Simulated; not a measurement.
# Si3GeO8: the cell at several levels of theory, part 2 of 3

The system is Si3GeO8 in the tetragonal host structure, a generated structure that needn't be the ground state.

Plane waves. The steps go on from the part before.

**3. Relaxing with r2SCAN**

The cell of step 2 is the starting point.

Contents of input.yaml:

```yaml
crystal:
  lattice:
    - [3.447150008, 0.0, 0.0]
    - [0.0, 5.5605636218, 0.0]
    - [0.0, 0.0, 6.9446778276]
  atoms:
    - { symbol: Ge, position: [0.5, 0.0, 0.5735297926] }
    - { symbol: Si, position: [0.0, 0.7474021205, -0.091141756] }
    - { symbol: O, position: [0.5, 0.7273114862, 0.4494976386] }
    - { symbol: O, position: [0.0, 0.0, 0.0388196051] }
    - { symbol: O, position: [0.0, 0.0, 0.6847592141] }
    - { symbol: O, position: [0.5, 0.7374084868, 0.8258187438] }
    - { symbol: Si, position: [0.5, 0.5, 0.608348184] }
    - { symbol: Si, position: [0.0, 0.2525978795, -0.091141756] }
    - { symbol: O, position: [0.5, 0.2726885138, 0.4494976386] }
    - { symbol: O, position: [0.0, 0.5, 0.0437059274] }
    - { symbol: O, position: [0.0, 0.5, 0.682488024] }
    - { symbol: O, position: [0.5, 0.2625915132, 0.8258187438] }
kpoints:
  mp_grid: { grid: [6, 4, 4] }
hamiltonian:
  xc: r2scan
scf:
  occupations: { method: fermi_dirac, width: 0.02 }
relax:
  f_tol: 0.005
  cell: {}
```

Standard output:

```text
Engine: dft, x86_64-unknown-linux-gnu
Pseudopotentials: kind: paw
Pseudopotential: Ge, paw, valence charge 14, recommended cutoff 500 eV (meta_gga), Ge.paw
Pseudopotential: Si, paw, valence charge 4, recommended cutoff 500 eV (meta_gga), Si.paw
Pseudopotential: O, paw, valence charge 6, recommended cutoff 500 eV (meta_gga), O.paw
Functional definition: r2SCAN
  parameter k0 = 0.174
  parameter k1 = 0.065
  parameter a1 = 4.9479
  exchange = r2scan_x(k0 = k0, k1 = k1, a1 = a1)
  correlation = r2scan_c
Crystal: 12 atoms, lattice volume = 133.116 Å³
Basis set: ecut = 500 eV, 3369 PW (Γ), exchange–correlation on 108×180×216 points (64 copies of the dense FFT grid, shifted against one another)
Bands: 49, of which v1, the nominal top of the filled ones, is band 37 counted from 1 (36 counted from 0)
Symmetry: 4 space group operations
Space group: Pmm2 (ITA 25), of the structure as read, at distance tolerance 5.1e-5 Å
k-points: 36 of 96 (time reversal used)
Non-local potential: Ge, projectors of the file, l = 0: 2, l = 1: 2, l = 2: 3, l = 3: 1
Non-local potential: Si, projectors of the file, l = 0: 2, l = 1: 2, l = 2: 2
Non-local potential: O, projectors of the file, l = 0: 2, l = 1: 2, l = 2: 1
PAW form: soft (Blöchl's): semilocal exchange-correlation on the pseudo side does not see the compensation charge
PAW frozen core: Ge, regenerated for the run's functional (the file was generated under x = pbe(κ = 0.804, μ = 0.2195149727645171), c = pbe(β = 0.06672455060314922))
PAW frozen core: Si, regenerated for the run's functional (the file was generated under x = pbe(κ = 0.804, μ = 0.2195149727645171), c = pbe(β = 0.06672455060314922))
PAW frozen core: O, regenerated for the run's functional (the file was generated under x = pbe(κ = 0.804, μ = 0.2195149727645171), c = pbe(β = 0.06672455060314922))
PAW one-centre angular grid: Ge, 590 points (default); XC on 160 Gauss nodes
PAW one-centre angular grid: Si, 302 points (default); XC on 160 Gauss nodes
PAW one-centre angular grid: O, 302 points (default); XC on 160 Gauss nodes
Initial density: superposition of atomic densities (neutral atoms: chi_scale 0, normalization atom), corrected by the library's trained network
Initial wavefunctions: pseudopotential atomic-orbital guess
Functional: x = r2scan, c = r2scan; τ floored in thin density (d = 2e-4 eV/Å³)
SCF iter   1: F=—  HF=-10775.908153 eV  |F-HF|=—  |Δ(HF+E_count)|=         —  Δρ=1.09e-2  dr2=2.02e-1  dr2_τ=8.29e-1  ethr=1.77e-3  ⟨swp⟩=8.3  Hψ=8784  notcnv=0  defer=46
preconditioner: auto → Resta (q_TF=auto, 2.474 Å⁻¹)  ε∞=2.9  [insulator: Δε(μ)=4.636 eV  Ē_g=19.891 eV  σ=0.020 eV  W_gap=1.00  n_scr=38 (ndim 8)  ℏωp=27.7 eV  f_vac=0.175  D(μ)=0.00/eV (n_scr^D=0)  ε∞_Penn≈2.9]
SCF iter   2: F=—  HF=-10776.306071 eV  |F-HF|=—  |Δ(HF+E_count)|=   3.98e-1  Δρ=6.48e-3  dr2=4.63e-2  dr2_τ=3.84e-3  ethr=2.72e-4  ⟨swp⟩=3.0  Hψ=3611  notcnv=0  defer=195
SCF iter   3: F=—  HF=-10776.301939 eV  |F-HF|=—  |Δ(HF+E_count)|=   4.13e-3  Δρ=2.45e-3  dr2=6.98e-3  dr2_τ=1.12e-3  ethr=6.26e-5  ⟨swp⟩=2.6  Hψ=2717  notcnv=0  defer=87
automatic band count: iteration 3 solves 46 bands in place of 49: the levels show a gap, and the empty bands left out lie too high to hold charge; the band table lists the bands solved (type scf.n_extra_bands for more)
SCF iter   4: F=—  HF=-10776.301026 eV  |F-HF|=—  |Δ(HF+E_count)|=   9.13e-4  Δρ=7.08e-4  dr2=4.91e-4  dr2_τ=1.19e-4  ethr=9.44e-6  ⟨swp⟩=2.7  Hψ=2764  notcnv=0  defer=87
SCF iter   5: F=—  HF=-10776.301032 eV  |F-HF|=—  |Δ(HF+E_count)|=   6.02e-6  Δρ=2.40e-4  dr2=5.33e-5  dr2_τ=5.86e-6  ethr=6.63e-7  ⟨swp⟩=2.0  Hψ=2598  notcnv=0  defer=87
SCF iter   6: F=—  HF=-10776.301147 eV  |F-HF|=—  |Δ(HF+E_count)|=   1.15e-4  Δρ=1.20e-4  dr2=1.64e-5  dr2_τ=2.27e-6  ethr=7.21e-8  ⟨swp⟩=2.0  Hψ=2730  notcnv=0  defer=87
SCF iter   7: F=—  HF=-10776.301148 eV  |F-HF|=—  |Δ(HF+E_count)|=   1.15e-6  Δρ=2.61e-5  dr2=8.94e-7  dr2_τ=7.62e-8  ethr=2.21e-8  ⟨swp⟩=2.0  Hψ=2456  notcnv=0  defer=87
SCF iter   8: F=—  HF=-10776.301149 eV  |F-HF|=—  |Δ(HF+E_count)|=   6.24e-7  Δρ=1.25e-5  dr2=1.82e-7  dr2_τ=1.76e-8  ethr=1.21e-9  ⟨swp⟩=2.0  Hψ=2901  notcnv=0  defer=87
SCF iter   9: F=-10776.301149 eV  HF=-10776.301149 eV  |F-HF|=7.85e-9  |Δ(HF+E_count)|=   7.79e-8  Δρ=4.22e-6  dr2=1.77e-8  dr2_τ=2.05e-9  ethr=1.35e-10  ⟨swp⟩=5.0  Hψ=6499  notcnv=0
SCF 1 converged in 9 iterations: F = -10776.301149 eV  dr2 = 1.77e-8
relax step   1: F+E_penalty+E_count = -10776.30114907 eV  Δ(F+E_penalty+E_count) = +0.000e0 eV  max|allowed force component| = 6.657e-1 eV/Å  Δτ_max = 0.0000 Å  P = -7.122 GPa  Ω = 133.116 Å³  (9 SCF iters, dr2 threshold 1.00e-7 eV, accepted)
[... from here on, the SCF cycles and remarks between the steps are left out ...]
relax step   2: F+E_penalty+E_count = -10776.40402025 eV  Δ(F+E_penalty+E_count) = -1.029e-1 eV  max|allowed force component| = 3.614e-1 eV/Å  Δτ_max = 0.0531 Å  P = -3.885 GPa  Ω = 127.666 Å³  energy of the carried Pulay correction = +2.972e-3 eV  (7 SCF iters, dr2 threshold 1.20e-6 eV, accepted)
relax step   3: F+E_penalty+E_count = -10776.46929281 eV  Δ(F+E_penalty+E_count) = -6.527e-2 eV  max|allowed force component| = 1.586e-1 eV/Å  Δτ_max = 0.0899 Å  P = +1.375 GPa  Ω = 119.587 Å³  energy of the carried Pulay correction = +7.613e-3 eV  (7 SCF iters, dr2 threshold 1.20e-6 eV, accepted)
relax step   4: F+E_penalty+E_count = -10776.48308548 eV  Δ(F+E_penalty+E_count) = -1.379e-2 eV  max|allowed force component| = 1.174e-1 eV/Å  Δτ_max = 0.0451 Å  P = +0.732 GPa  Ω = 117.670 Å³  energy of the carried Pulay correction = +8.758e-3 eV  (6 SCF iters, dr2 threshold 1.20e-6 eV, accepted)
relax step   5: F+E_penalty+E_count = -10776.48926495 eV  Δ(F+E_penalty+E_count) = -6.179e-3 eV  max|allowed force component| = 1.284e-1 eV/Å  Δτ_max = 0.0280 Å  P = -0.100 GPa  Ω = 116.671 Å³  energy of the carried Pulay correction = +9.362e-3 eV  (6 SCF iters, dr2 threshold 1.20e-6 eV, accepted)
relax step   6: F+E_penalty+E_count = -10776.49508129 eV  Δ(F+E_penalty+E_count) = -5.816e-3 eV  max|allowed force component| = 1.610e-1 eV/Å  Δτ_max = 0.0204 Å  P = -0.006 GPa  Ω = 116.605 Å³  energy of the carried Pulay correction = +9.402e-3 eV  (6 SCF iters, dr2 threshold 1.03e-6 eV, accepted)
relax step   7: F+E_penalty+E_count = -10776.49763319 eV  Δ(F+E_penalty+E_count) = -2.552e-3 eV  max|allowed force component| = 7.258e-2 eV/Å  Δτ_max = 0.0097 Å  P = -0.276 GPa  Ω = 117.086 Å³  energy of the carried Pulay correction = +9.111e-3 eV  (5 SCF iters, dr2 threshold 1.20e-6 eV, accepted)
relax step   8: F+E_penalty+E_count = -10776.49868913 eV  Δ(F+E_penalty+E_count) = -1.056e-3 eV  max|allowed force component| = 9.396e-2 eV/Å  Δτ_max = 0.0102 Å  P = +0.219 GPa  Ω = 116.504 Å³  energy of the carried Pulay correction = +9.463e-3 eV  (6 SCF iters, dr2 threshold 5.70e-7 eV, accepted)
relax step   9: F+E_penalty+E_count = -10776.49909969 eV  Δ(F+E_penalty+E_count) = -4.106e-4 eV  max|allowed force component| = 4.441e-2 eV/Å  Δτ_max = 0.0036 Å  P = +0.058 GPa  Ω = 116.791 Å³  energy of the carried Pulay correction = +9.289e-3 eV  (5 SCF iters, dr2 threshold 5.52e-7 eV, accepted)
relax step  10: F+E_penalty+E_count = -10776.49897023 eV  Δ(F+E_penalty+E_count) = +1.295e-4 eV  max|allowed force component| = 6.600e-2 eV/Å  Δτ_max = 0.0060 Å  P = +0.011 GPa  Ω = 116.828 Å³  energy of the carried Pulay correction = +9.267e-3 eV  (6 SCF iters, dr2 threshold 1.23e-7 eV, rejected (line search))
relax step  11: F+E_penalty+E_count = -10776.49920346 eV  Δ(F+E_penalty+E_count) = -1.038e-4 eV  max|allowed force component| = 2.909e-2 eV/Å  Δτ_max = 0.0030 Å  P = +0.030 GPa  Ω = 116.827 Å³  energy of the carried Pulay correction = +9.268e-3 eV  (9 SCF iters, accepted)
relax step  12: F+E_penalty+E_count = -10776.49923087 eV  Δ(F+E_penalty+E_count) = -2.741e-5 eV  max|allowed force component| = 8.024e-3 eV/Å  Δτ_max = 0.0044 Å  P = +0.010 GPa  Ω = 116.881 Å³  energy of the carried Pulay correction = +9.235e-3 eV  (5 SCF iters, dr2 threshold 5.29e-8 eV, accepted)
relax step  13: F+E_penalty+E_count = -10776.49922221 eV  Δ(F+E_penalty+E_count) = +8.656e-6 eV  max|allowed force component| = 7.537e-3 eV/Å  Δτ_max = 0.0006 Å  P = -0.025 GPa  Ω = 116.892 Å³  energy of the carried Pulay correction = +9.228e-3 eV  (6 SCF iters, dr2 threshold 4.02e-9 eV, rejected (line search))
relax step  14: F+E_penalty+E_count = -10776.49923644 eV  Δ(F+E_penalty+E_count) = -5.573e-6 eV  max|allowed force component| = 1.188e-3 eV/Å  Δτ_max = 0.0004 Å  P = -0.001 GPa  Ω = 116.879 Å³  energy of the carried Pulay correction = +9.236e-3 eV  (7 SCF iters, accepted)
relax step  15: F+E_penalty+E_count = -10776.48723326 eV  Δ(F+E_penalty+E_count) = +1.200e-2 eV  max|allowed force component| = 1.129e-3 eV/Å  Δτ_max = 0.0000 Å  P = +0.058 GPa  Ω = 116.879 Å³  stress off target by 6.75e-2 GPa  SCF on the basis re-selected at this cell (its energy is not comparable with the rows above)  (6 SCF iters)
relax step  16: F+E_penalty+E_count = -10776.48716438 eV  Δ(F+E_penalty+E_count) = +6.889e-5 eV  max|allowed force component| = 4.887e-3 eV/Å  Δτ_max = 0.0016 Å  P = -0.046 GPa  Ω = 117.006 Å³  energy of the carried Pulay correction = -8.052e-5 eV  (6 SCF iters, dr2 threshold 1.14e-8 eV, accepted)
relax step  17: F+E_penalty+E_count = -10776.48716693 eV  Δ(F+E_penalty+E_count) = -2.556e-6 eV  max|allowed force component| = 1.629e-3 eV/Å  Δτ_max = 0.0006 Å  P = +0.005 GPa  Ω = 117.010 Å³  energy of the carried Pulay correction = -8.234e-5 eV  (5 SCF iters, dr2 threshold 9.08e-9 eV, accepted)
relax step  18: F+E_penalty+E_count = -10776.48723326 eV  Δ(F+E_penalty+E_count) = -6.633e-5 eV  max|allowed force component| = 1.620e-3 eV/Å  Δτ_max = 0.0000 Å  P = +0.005 GPa  Ω = 117.010 Å³  stress off target by 1.22e-2 GPa  SCF on the basis re-selected at this cell (its energy is not comparable with the rows above)  (4 SCF iters)
basis re-selected at this cell: Δ(F+E_penalty+E_count) = -6.633e-5 eV, ΔP = -0.001 GPa vs the last step (what re-selecting the basis moved, of the pressure what is left beyond the Pulay correction that the steps carried, after the strain that the cell walked since its last selection, with what the two solves' SCF thresholds leave and, on support functions, any second-order correction that the steps lacked; it is no measure of the basis error at this ecutwfc). This SCF's stress stands 1.22e-2 GPa from its target on what of the cell is left free (relax.cell.stress_tol is 5.00e-2 GPa) and its largest allowed force component is 1.62e-3 eV/Å (relax.f_tol is 5.00e-3 eV/Å): within both
SCF converged after 4 iterations
Free energy (F): -10776.487233 eV
Harris-Foulkes:  -10776.487233 eV  (|F-HF|=5.28e-11)
Internal energy: -10776.487233 eV  (E = F + TS)
E sigma→0 (E₀):  -10776.487233 eV
Fermi energy:    8.821814 eV
--- Per-component energies (eV) ---
  E_band       = -252.517429
  E_kinetic    = 1686.751183
  E_local      = -6196.564074  (includes V_loc(G=0)·N_el)
  E_nonlocal   = 871.235493
  E_hartree    = 2521.670029
  E_xc         = -818.725846
  E_vxc        = -1076.579318  (∫ρ·V_xc dr)
  E_paw        = -4884.331477  (= ΣΔE_a)
  E_vpaw       = -646.761468  (= ΣTr[D̂ρ^β])
  E_aug_tail   = 0.008356  (compensation charges beyond the density's cutoff)
  E_vtau       = 66.052086  (kinetic-family band-sum trace: ∫τ·v_τ [+ j·A + Jᵃ·Aᵃ] dr)
  E_ewald      = -3954.960305
  E_core_change = -1.570592  (= ΣΔE_core)
  E_smearing   = -0.000000  (= −TS)
  E_closure    = 0.000000  (closes the sum)
  Σ components = -10776.487233   (vs F -10776.487233, Δ=0.00e0)
--- Forces (eV/Å), atoms counted from 1 ---
  atom   1  Ge     0.00000000     0.00000000     0.00053420
  atom   2  Si     0.00000000     0.00036008    -0.00020197
  atom   3  O      0.00000000     0.00040797    -0.00154309
  atom   4  O      0.00000000     0.00000000     0.00134571
  atom   5  O      0.00000000     0.00000000    -0.00038009
  atom   6  O      0.00000000    -0.00020975    -0.00009794
  atom   7  Si     0.00000000     0.00000000     0.00122462
  atom   8  Si     0.00000000    -0.00036008    -0.00020197
  atom   9  O      0.00000000    -0.00040797    -0.00154309
  atom  10  O      0.00000000     0.00000000     0.00162141
  atom  11  O      0.00000000     0.00000000    -0.00064465
  atom  12  O      0.00000000     0.00020975    -0.00009794
  max |Σ_I F_I| component: 1.52e-5 eV/Å
--- Stress (GPa, compression-positive) ---
        0.006466       0.000000       0.000000
        0.000000      -0.004261       0.000000
        0.000000       0.000000       0.012181
  P = ⅓ Tr σ = 0.0048 GPa (0.048 kbar)
--- Band table (eV; the first three rows and the last of 36) ---
  k-point 0: bands = ["-18.2515", "-18.0977", "-17.9514", "-17.9477", "-17.7330", "-15.7536", "-13.4128", "-13.2628", "-13.2542", "-12.1017", "-11.9777", "-11.7179", "-11.2603", "-1.5160", "-1.3322", "-1.1474", "0.5915", "0.6767", "0.8316", "0.8567", "1.0496", "1.8940", "1.9573", "2.0084", "2.9674", "3.4348", "4.0456", "4.2374", "4.3542", "5.0685", "5.1637", "5.1772", "5.5018", "5.6916", "5.9425", "6.0034", "6.2225", "11.1873", "12.5864", "13.4627", "13.5693", "14.3053", "16.7317", "17.9923", "18.0896", "18.3127", "18.8464", "19.8955", "20.1194"]
[... 3 lines left out ...]
--- Relaxed structure (16 steps of the walk, 14 accepted, 2 SCFs on fresh bases) ---
  F+E_penalty+E_count = -10776.48723326 eV   max|allowed force component| = 1.620e-3 eV/Å   (the final SCF, on the basis selected at the relaxed cell)
  cell:  # Å, volume = 117.0099 Å³
    - [3.3325496716918854, 0.0, 0.0]
    - [0.0, 5.584575929733357, 0.0]
    - [0.0, 0.0, 6.287178653770039]
  atoms:
    - { symbol: Ge, position: [0.5000000000000001, -1.9904272174973198e-20, 0.550168729750363] }
    - { symbol: Si, position: [-4.846813454857764e-36, 0.747448386218274, -0.0692542652856985] }
    - { symbol: O, position: [0.5000000000000001, 0.7287811467272592, 0.41943224242444116] }
    - { symbol: O, position: [2.3552057876325716e-36, -1.9904272174973198e-20, 0.06911125411760723] }
    - { symbol: O, position: [2.3552057876325716e-36, -1.9904272174973198e-20, 0.674578846642181] }
    - { symbol: O, position: [0.5000000000000001, 0.7385891880368225, 0.8373924516330015] }
    - { symbol: Si, position: [0.5000000000000001, 0.5, 0.5875427794003181] }
    - { symbol: Si, position: [-4.846813454857764e-36, 0.2525516137817259, -0.0692542652856985] }
    - { symbol: O, position: [0.5000000000000001, 0.2712188532727409, 0.41943224242444116] }
    - { symbol: O, position: [2.3552057876325716e-36, 0.5, 0.07245296041027831] }
    - { symbol: O, position: [2.3552057876325716e-36, 0.5, 0.6710045721357647] }
    - { symbol: O, position: [0.5000000000000001, 0.2614108119631776, 0.8373924516330015] }
```

Run time: 1.8 min. Hardware: 1 × NVIDIA H100 80GB HBM3 with 2 threads of AMD EPYC 7R13 (Zen 3), shared host; peak host memory 1.3 GiB.

Ionic steps:

```tsv
step	energy change (meV/atom)	largest force (eV/Å)	pressure (GPa)	volume (Å³/atom)
1	0.0	0.6657	-7.12	11.093
2	-8.6	0.3614	-3.88	10.639
3	-14.0	0.1586	1.38	9.966
4	-15.2	0.1174	0.73	9.806
5	-15.7	0.1284	-0.10	9.723
6	-16.2	0.1610	-0.01	9.717
7	-16.4	0.0726	-0.28	9.757
8	-16.5	0.0940	0.22	9.709
9	-16.5	0.0444	0.06	9.733
10*	-16.5	0.0660	0.01	9.736
11	-16.5	0.0291	0.03	9.736
12	-16.5	0.0080	0.01	9.740
13*	-16.5	0.0075	-0.02	9.741
14	-16.5	0.0012	0.00	9.740
15	-15.5	0.0011	0.06	9.740
16	-15.5	0.0049	-0.05	9.751
17	-15.5	0.0016	0.01	9.751
18	-15.5	0.0016	0.00	9.751
```

A star marks a trial step that the optimiser took back.

Step 15 solves the same cell on a plane-wave basis chosen anew, so the energy can jump there without a move.

The table lists every geometry solved, with passes on a fresh basis, whose energies don't compare exactly with the rows above.

|  | before | after | change |
| --- | --- | --- | --- |
| a (Å) | 3.447 | 3.333 | -3.32 % |
| b (Å) | 5.561 | 5.585 | +0.43 % |
| c (Å) | 6.945 | 6.287 | -9.47 % |
| volume (Å³/atom) | 11.093 | 9.751 | -12.10 % |
| shortest distance (Å) | 1.664 | 1.644 | -1.20 % |
| space group | Pmm2 | Pmm2 | same |

(Continued in part 3 of 3.)
